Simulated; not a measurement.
# H2F (element-swapped structure): how the settings move a single-point run

Computed with an electronic-structure code (reference: DFT r2SCAN, plane waves, PAW, scalar-relativistic, no spin polarisation, unless a step's input says otherwise).

### 1 The system as given

The structure is trigonal, space group P-3m1 (No. 164). Conventional cell: a = 2.359 Å, b = 2.359 Å, c = 4.513 Å, α = 90.00°, β = 90.00°, γ = 120.00°. F (site symmetry -3m) is surrounded by 6 H at 1.94 Å. H (site symmetry 3m) has 3 F at 1.94 Å and 3 H at 2.22 Å as nearest neighbours.

Structure file:

```cif
data_structure
_symmetry_space_group_name_H-M 'P-3m1'
_symmetry_Int_Tables_number 164
_cell_length_a 2.3586
_cell_length_b 2.3586
_cell_length_c 4.5127
_cell_angle_alpha 90.000
_cell_angle_beta 90.000
_cell_angle_gamma 120.000
_cell_volume 21.74
loop_
_atom_site_label
_atom_site_type_symbol
_atom_site_symmetry_multiplicity
_atom_site_Wyckoff_symbol
_atom_site_fract_x
_atom_site_fract_y
_atom_site_fract_z
_atom_site_occupancy
F1 F 1 a 0.00000 0.00000 0.00000 1
H1 H 2 d 0.66667 0.33333 0.30600 1
```

### 2 Reference

input.yaml reads:

```yaml
crystal:
  lattice:
    - [2.35855, 0.0, 0.0]
    - [-1.179275, 2.042568, 0.0]
    - [0.0, 0.0, 4.512693]
  atoms:
    - { symbol: F, position: [0.0, 0.0, 0.0] }
    - { symbol: H, position: [0.6667, 0.3333, 0.306] }
    - { symbol: H, position: [0.3333, 0.6667, 0.694] }
  symmetry: { tolerance: 0.0003 }
kpoints:
  mp_grid: { grid: [9, 9, 4], shift: [0, 0, 0] }
magnetization:
  spin_polarized: false
scf:
  occupations: { method: gaussian, width: 0.1377 }
hamiltonian:
  pseudopotentials: { kind: paw }
  xc: r2scan
basis:
  ecutwfc: 500
output:
  forces: true
  stress: true
  eigenvalues: true
  write_density: true
  write_potential: true
  elf: true
  volumetric_format: npy
```

On the command line:

```
> dft run input.yaml --threads 1 --pin off --max-ram 2560MiB --backend cpu --events-out ev --progress --plain --runs-dir out
```

What time and memory should one allow on 1 thread of AMD EPYC, shared host?

About 6 s, with a peak of 0.37 GiB.
